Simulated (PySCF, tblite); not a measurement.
# C₄H₈BBr: geometry, infrared bands and NMR shifts

What infrared bands and NMR shifts should C₄H₈BBr (`BrBC1CCC1`) show?

Programs: tblite 0.8.0 and PySCF 2.14.0, with density-fitted response routines of our own. Each step states its level of theory. These are calculated values for one molecule in the gas phase, unless marked as measured. Atoms are numbered from 0 throughout.

## Step 1: The starting structure

14 atoms, charge 0, multiplicity 1; geometry from: force field or distance geometry start.

Bonds of the start (Å): Br0–B1 2.00, B1–C2 1.60, C2–C3 1.50, C3–C4 1.53, C4–C5 1.51, C5–C2 1.48, B1–H6 1.19, C2–H7 1.10, C3–H8 1.10, C3–H9 1.12, C4–H10 1.10, C4–H11 1.10, C5–H12 1.11, C5–H13 1.11.

## Step 2: Geometry optimisation with GFN2-xTB

Job settings and geometry (Å):

```
{"job": {"kind": "relax", "xc": "GFN2-xTB", "basis": "xTB"}, "charge": 0, "multiplicity": 1}
Br    -2.836100     1.513200     1.021600
B     -1.745200    -0.041300     0.382400
C     -0.441000     0.295800    -0.481200
C      0.422600    -0.914600    -0.678800
C      1.251300    -0.434900     0.510800
C      0.683000     0.937300     0.237000
H     -2.419300    -0.885200    -0.115600
H     -0.746200     0.732300    -1.445900
H      0.953500    -0.943800    -1.642600
H     -0.039800    -1.891000    -0.380600
H      2.341300    -0.525600     0.373800
H      0.832300    -0.840000     1.449000
H      1.282800     1.566200    -0.458500
H      0.460200     1.431100     1.206300
```

The run is started by

```bash
OMP_NUM_THREADS=1 python probes_run.py task.json out
```

The driver reads the jobs from task.json and runs them one after another.

What it wrote:

```text
step      E/eV     max force
  0    -488.16888    3.007
  1    -488.52611    2.500
  2    -488.78283    1.532
  3    -488.95311    1.179
  4    -489.01954    0.755
  5    -489.05899    0.378
  6    -489.06832    0.346
  7    -489.08284    0.281
  8    -489.09022    0.284
  9    -489.09694    0.196
 10    -489.10150    0.175
 11    -489.10588    0.247
 12    -489.10956    0.189
 13    -489.11217    0.140
 14    -489.11400    0.100
 15    -489.11593    0.160
 16    -489.11789    0.155
 17    -489.11963    0.123
 18    -489.12121    0.119
 19    -489.12284    0.129
 20    -489.12456    0.167
 21    -489.12609    0.127
 22    -489.12720    0.082
 23    -489.12803    0.066
 24    -489.12868    0.060
 25    -489.12914    0.053
 26    -489.12946    0.044
 27    -489.12973    0.048
 28    -489.13000    0.045
 29    -489.13022    0.043
 30    -489.13037    0.039
 31    -489.13050    0.037
 32    -489.13067    0.046
 33    -489.13091    0.046
 34    -489.13122    0.050
 35    -489.13158    0.055
 36    -489.13200    0.059
 37    -489.13251    0.081
 38    -489.13310    0.072
 39    -489.13372    0.064
 40    -489.13432    0.053
 41    -489.13489    0.071
 42    -489.13548    0.079
 43    -489.13611    0.072
 44    -489.13664    0.053
 45    -489.13699    0.041
 46    -489.13721    0.035
 47    -489.13737    0.033
 48    -489.13750    0.028
 49    -489.13767    0.038
 50    -489.13792    0.041
 51    -489.13825    0.050
 52    -489.13867    0.055
 53    -489.13915    0.055
 54    -489.13961    0.052
 55    -489.14006    0.064
 56    -489.14009    0.121
 57    -489.14082    0.046
 58    -489.14114    0.044
 59    -489.14178    0.047
 60    -489.14197    0.037
 61    -489.14222    0.031
 62    -489.14233    0.031
 63    -489.14251    0.045
 64    -489.14269    0.065
 65    -489.14308    0.065
 66    -489.14350    0.075
 67    -489.14405    0.067
 68    -489.14396    0.109
 69    -489.14460    0.061
 70    -489.14502    0.053
 71    -489.14568    0.091
 72    -489.14620    0.079
 73    -489.14666    0.053
 74    -489.14701    0.059
 75    -489.14733    0.046
 76    -489.14776    0.036
 77    -489.14794    0.041
 78    -489.14805    0.023
 79    -489.14809    0.015
 80    -489.14810    0.009
```

Hardware: 1 thread of Arm Neoverse N1, shared host.

Along the way: (not every step is listed)

| step | energy from step 0 (eV) | largest force (eV/Å) |
| --- | --- | --- |
| 0 | 0.0000 | 3.0066 |
| 1 | -0.3572 | 2.4998 |
| 2 | -0.6139 | 1.5321 |
| 3 | -0.7842 | 1.1793 |
| 4 | -0.8507 | 0.7550 |
| 5 | -0.8901 | 0.3779 |
| 6 | -0.8994 | 0.3461 |
| 7 | -0.9140 | 0.2814 |
| 8 | -0.9213 | 0.2835 |
| 14 | -0.9451 | 0.1000 |
| 20 | -0.9557 | 0.1672 |
| 26 | -0.9606 | 0.0439 |
| 32 | -0.9618 | 0.0457 |
| 38 | -0.9642 | 0.0717 |
| 44 | -0.9678 | 0.0533 |
| 50 | -0.9690 | 0.0410 |
| 56 | -0.9712 | 0.1210 |
| 62 | -0.9735 | 0.0314 |
| 68 | -0.9751 | 0.1087 |
| 74 | -0.9781 | 0.0591 |
| 75 | -0.9785 | 0.0464 |
| 76 | -0.9789 | 0.0357 |
| 77 | -0.9791 | 0.0405 |
| 78 | -0.9792 | 0.0230 |
| 79 | -0.9792 | 0.0148 |
| 80 | -0.9792 | 0.0092 |

Close pairs (by a distance rule), those that changed most:

| bond | before (Å) | after (Å) | change (Å) |
| --- | --- | --- | --- |
| Br0–B1 | 2.004 | 1.863 | -0.141 |
| C2–C5 | 1.480 | 1.548 | +0.068 |
| C2–C3 | 1.500 | 1.552 | +0.052 |
| B1–C2 | 1.600 | 1.568 | -0.032 |
| C3–H9 | 1.121 | 1.089 | -0.032 |
| C4–C5 | 1.510 | 1.535 | +0.025 |
| C5–H12 | 1.113 | 1.088 | -0.025 |
| C5–H13 | 1.110 | 1.090 | -0.021 |

The end geometry stands in the next job.

## Step 3: Infrared spectrum with GFN2-xTB

Job settings and geometry (Å):

```
{"job": {"kind": "ir", "xc": "GFN2-xTB", "basis": "xTB"}, "charge": 0, "multiplicity": 1}
Br    -2.726919     1.527082     0.967394
B     -1.985345     0.220677    -0.134858
C     -0.457776     0.242403    -0.488035
C      0.347096    -1.083416    -0.430603
C      1.474729    -0.350899     0.310490
C      0.574106     0.881859     0.472003
H     -2.699279    -0.607233    -0.560659
H     -0.348080     0.680706    -1.488676
H      0.610110    -1.519127    -1.392274
H     -0.136117    -1.848752     0.175008
H      2.342103    -0.163095    -0.319255
H      1.806640    -0.815870     1.236569
H      1.001936     1.827567     0.144491
H      0.196119     1.007625     1.486239
```

What it wrote:

```text
mode    cm-1     km/mol
  1      27.7      2.68
  2      77.5      0.36
  3     129.1      2.27
  4     263.3      1.32
  5     369.9      3.44
  6     633.7     18.97
  7     680.8     92.42
  8     718.3     11.00
  9     800.2      3.06
 10     824.7      2.19
 11     884.8      9.87
 12     986.5     25.75
 13     995.9      2.03
 14    1029.4     14.13
 15    1041.5      2.51
 16    1054.1     26.91
 17    1106.8     57.48
 18    1138.0     72.26
 19    1184.0     13.43
 20    1189.7     16.26
 21    1202.5      5.66
 22    1232.9     24.00
 23    1251.2      4.61
 24    1262.1      1.02
 25    1284.4      9.85
 26    1476.8      0.48
 27    1485.0      0.12
 28    1499.4      0.28
 29    2625.5     85.93
 30    2892.5     19.96
 31    2989.9     17.18
 32    2996.2      0.06
 33    3010.1     24.01
 34    3013.1     70.59
 35    3015.2     75.92
 36    3019.7     54.95
```

The strongest bands and the atoms that carry them (share of the mass-weighted mode):

| cm⁻¹ | km/mol | atoms |
| --- | --- | --- |
| 681 | 92.4 | H6 41 %, B1 28 % |
| 1054 | 26.9 | C4 20 %, C5 18 %, C2 14 %, C3 11 % |
| 1107 | 57.5 | H6 33 %, C2 23 %, C5 12 % |
| 1138 | 72.3 | C2 24 %, H7 18 %, B1 14 %, C3 10 % |
| 2626 | 85.9 | H6 92 % |
| 3013 | 70.6 | H8 52 %, H9 19 %, H12 12 % |
| 3015 | 75.9 | H11 66 %, H9 14 % |
| 3020 | 55.0 | H10 63 %, H8 13 %, H12 11 % |

## Step 4: Shielding tensors: PBE0/pcSseg-1

The job, as its differences from that of step 3:

```diff
@@ -1,2 +1,2 @@
-{"job": {"kind": "ir", "xc": "GFN2-xTB", "basis": "xTB"}, "charge": 0, "multiplicity": 1}
+{"job": {"kind": "nmr", "xc": "PBE0", "basis": "pcSseg-1"}, "charge": 0, "multiplicity": 1}
 Br    -2.726919     1.527082     0.967394
```

With the program's defaults for keys left out, this is: GIAO PBE0/pcSseg-1 NMR shielding, non-relativistic, gas phase.

What it wrote:

```text
coarse grid: 53008 points
cycle   1  E = -2755.3810779892  dE = -5.382e-01  |g| = 7.542e-01  |ddm| = 3.404e+00
cycle   2  E = -2755.3734877240  dE =  7.590e-03  |g| = 5.262e-01  |ddm| = 6.706e-01
cycle   3  E = -2755.4127017527  dE = -3.921e-02  |g| = 1.746e-01  |ddm| = 5.331e-01
cycle   4  E = -2755.4200651129  dE = -7.363e-03  |g| = 2.478e-02  |ddm| = 1.742e-01
cycle   5  E = -2755.4201674099  dE = -1.023e-04  |g| = 5.128e-03  |ddm| = 2.337e-02
cycle   6  E = -2755.4201739871  dE = -6.577e-06  |g| = 1.809e-03  |ddm| = 6.723e-03
final grid: 112096 points
cycle   7  E = -2755.4201941898  dE =  6.026e-07  |g| = 2.386e-03  |ddm| = 4.218e-03
cycle   8  E = -2755.4201929031  dE =  1.287e-06  |g| = 3.257e-03  |ddm| = 5.434e-03
cycle   9  E = -2755.4201956586  dE = -2.756e-06  |g| = 8.279e-05  |ddm| = 3.183e-03
cycle  10  E = -2755.4201956603  dE = -1.686e-09  |g| = 9.101e-06  |ddm| = 8.600e-05
cycle  11  E = -2755.4201956603  dE = -1.683e-11  |g| = 3.456e-06  |ddm| = 1.494e-05
converged SCF energy = -2755.4201956603

GIAO shielding tensors (ppm)
atom      isotropic    diamagn.    paramagn.     s11        s22        s33       span
  0 Br    2075.542    3123.791   -1048.250   1334.849   2002.337   2889.439   1554.589
  1 B       17.118     188.409    -171.292    -50.278     -3.349    104.980    155.258
  2 C      147.916     252.079    -104.163    135.732    145.280    162.738     27.006
  3 C      161.804     248.170     -86.366    137.563    165.613    182.235     44.672
  4 C      167.633     249.362     -81.729    155.799    166.154    180.946     25.147
  5 C      160.047     248.159     -88.112    141.920    156.080    182.140     40.221
  6 H       24.010      27.889      -3.879     20.811     24.246     26.973      6.162
  7 H       29.132      31.018      -1.885     26.376     28.194     32.828      6.452
  8 H       29.337      30.199      -0.862     25.853     26.530     35.627      9.774
  9 H       29.464      30.770      -1.307     26.461     27.907     34.023      7.561
 10 H       29.515      30.153      -0.638     26.306     27.274     34.966      8.660
 11 H       29.866      29.862       0.005     26.316     26.839     36.443     10.128
 12 H       29.346      30.530      -1.184     25.298     27.976     34.763      9.465
 13 H       29.209      31.173      -1.965     24.966     29.822     32.839      7.873
```

Wall time 48 s (1 thread of Arm Neoverse N1, shared host); peak memory 0.72 GiB.

The references, computed at this level on geometries of the same kind, shield at (ppm): ¹H TMS 31.72, ¹³C TMS 186.9, ¹¹B BF3·OEt2 100.1, ⁷⁹Br HBr 2622. Their shielding less the atom's gives the shift. The references are single molecules in the gas phase. Atoms listed in one row are averaged.

| atoms | environment | σ (ppm) | δ (ppm) | δ scaled to CDCl3 |
| --- | --- | --- | --- | --- |
| C2 | sp3 CH bonded to B | 147.9 | 39.0 | 36.2 |
| C3, C5 | sp3 CH2 in a ring | 160.9 | 26.0 | 23.5 |
| C4 | sp3 CH2 in a ring | 167.6 | 19.3 | 16.9 |
| H6 | hydrogen on a boron bonded to C, Br | 24.01 | 7.71 | – |
| H7 | hydrogen on an sp3 CH bonded to B | 29.13 | 2.58 | 2.54 |
| H9, H13 | hydrogen on an sp3 CH2 in a ring | 29.34 | 2.38 | 2.35 |
| H8, H12 | hydrogen on an sp3 CH2 in a ring | 29.34 | 2.38 | 2.35 |
| H10 | hydrogen on an sp3 CH2 in a ring | 29.52 | 2.20 | 2.18 |
| H11 | hydrogen on an sp3 CH2 in a ring | 29.87 | 1.85 | 1.85 |
| Br0 | bromine bonded to B | 2076 | 547 | – |
| B1 | boron bonded to C, Br, H | 17.1 | 83.0 | – |

The scaled column applies a straight-line fit of computed shieldings to shifts measured in CDCl3, with any fitted terms for Cl, Br or S neighbours (root-mean-square error 0.16 ppm for H, 1.9 ppm for C).

Charges from the same density, by scheme (e):

| atoms | Mulliken | IAO | Hirshfeld | ESP fit |
| --- | --- | --- | --- | --- |
| Br0 | -0.20 | 0.02 | -0.03 | -0.09 |
| B1 | 0.37 | 0.03 | 0.14 | 0.01 |
| C2 | -0.48 | -0.26 | -0.10 | 0.29 |
| C3, C5 | -0.18 | -0.26 | -0.07 | -0.27 |
| C4 | -0.22 | -0.26 | -0.07 | 0.16 |

Mayer bond orders: Br0–B1 1.19, B1–C2 0.97, C2–C3 1.01, C3–C4 1.05, C4–C5 1.05, C5–C2 1.03.

Ring of atoms C2, C3, C4, C5: NICS(0) -0.3, NICS(1) 0.0, NICS(1)zz 5.2 ppm (means of both faces).

The fields below are evaluated on a grid from the run's orbitals.

Frontier orbitals at PBE0/pcSseg-1, with the share of their density that lies nearest to each atom:

| orbital | energy (eV) | lies on |
| --- | --- | --- |
| HOMO | -7.83 | Br0 52 %; C2 13 %; H6 9 % |
| LUMO | -1.37 | B1 53 %; Br0 16 %; H6 13 % |

ELF in a plane through or near 5 of the atoms.

Values, 10 rows by 14 columns:
```
0.00 0.00 0.00 0.00 0.00 0.00 0.00 0.00 0.00 0.00 0.00 0.00 0.00 0.00
0.00 0.00 0.00 0.00 0.00 0.00 0.00 0.00 0.00 0.00 0.05 0.02 0.00 0.00
0.00 0.00 0.00 0.00 0.00 0.05 0.14 0.14 0.01 0.52 0.79 0.58 0.23 0.00
0.00 0.00 0.00 0.01 0.03 0.24 0.56 0.72 0.02 0.67 0.41 0.65 0.70 0.12
0.00 0.00 0.01 0.38 0.72 0.70 0.72 0.82 0.36 0.50 0.57 0.78 0.78 0.17
0.00 0.00 0.01 0.47 0.79 0.45 0.50 0.59 0.94 0.61 0.46 0.18 0.21 0.01
0.00 0.00 0.00 0.01 0.06 0.57 0.43 0.57 0.16 0.89 1.00 0.69 0.00 0.00
0.00 0.00 0.00 0.00 0.04 0.78 0.75 0.16 0.01 0.79 1.00 0.69 0.00 0.00
0.00 0.00 0.00 0.00 0.00 0.18 0.16 0.02 0.00 0.02 0.07 0.00 0.00 0.00
0.00 0.00 0.00 0.00 0.00 0.00 0.00 0.00 0.00 0.00 0.00 0.00 0.00 0.00
```
The map spans 11.2 Å across and 8.9 Å up, centred on the molecule. Atoms in the plane (x, y in Å): B1 (2.0, -0.3), C3 (-0.6, -1.1), C4 (-1.5, 0.1), C5 (-0.4, 1.1), H6 (2.5, -1.3).

log10 of the density (e/Å³) in the same plane.

Ten even steps from ' ' (-4.0) to '@' (1.4):
```
                                                        
                                        ....            
                    ....::::........::::::::::....      
                ..::::----------::----========----::..  
              ..::----====++====--====++++++++====--::  
            ..::----==++******++====++****##**++++==::..
          ..::--====++**######++==++**####%%##**++==--..
        ..::--==++++**####@@##**++++**##%%@@##**++==--::
      ..::--==++**############********########**++==--..
      ..::--++**##%%@@####################****++++==::..
      ..::--==**####################@@%%****++====--::..
        ..--==++****####%%################**==----::..  
          ::::--==++**##@@##****++****####**==--::..    
          ..::--==++**######**++==++******++==--::..    
            ..::--==++******++==--====++++==--::..      
              ..::====++++====--::----------::....      
                ::----====----::::::::::::::..          
                  ....::::::....                        
                                                        
                                                        
```
The map spans 11.2 Å across and 8.9 Å up, centred on the molecule. Atoms in the plane (x, y in Å): B1 (2.0, -0.3), C3 (-0.6, -1.1), C4 (-1.5, 0.1), C5 (-0.4, 1.1), H6 (2.5, -1.3).

On the surface of density 0.002 e/bohr³ the electrostatic potential runs from -0.50 V near Br0 to 1.01 V near B1.

## Step 5: Summary of results

| quantity | value |
| --- | --- |
| strongest single infrared mode (GFN2-xTB) | 681 cm⁻¹, 92 km/mol |
| zero-point energy (GFN2-xTB) | 70.6 kcal/mol |
| ¹³C shifts against TMS (PBE0/pcSseg-1, means over atoms taken as alike) | 39.0, 26.0, 19.3 ppm |
| ¹H shifts against TMS (PBE0/pcSseg-1, means over atoms taken as alike) | 7.71, 2.58, 2.38, 2.38, 2.20, 1.85 ppm |
| ⁷⁹Br shifts against HBr (PBE0/pcSseg-1) | 547 ppm |
| ¹¹B shifts against BF3·OEt2 (PBE0/pcSseg-1) | 83.0 ppm |
| surface potential, least and greatest | -0.50 V and 1.01 V |

**Reading.** The optimisation took 80 steps and gained 0.979 eV; among the close pairs (by a distance rule), Br0–B1 changed most, from 2.004 to 1.863 Å. All 36 modes are real, so the xTB geometry is a minimum. Unscaled tight-binding wavenumbers are off by several per cent, some by more. Its intensities can rank the bands wrongly. At PBE0/pcSseg-1: The widest tensor belongs to Br0: span 1555 ppm, with a paramagnetic part of -1048 ppm. At PBE0/pcSseg-1, counted by nearest atom on the grid, the HOMO lies on Br0 52 %; C2 13 %, the LUMO on B1 53 %; Br0 16 %. Spin-orbit coupling is left out, which matters for shieldings and couplings at and beside the heavy atoms.
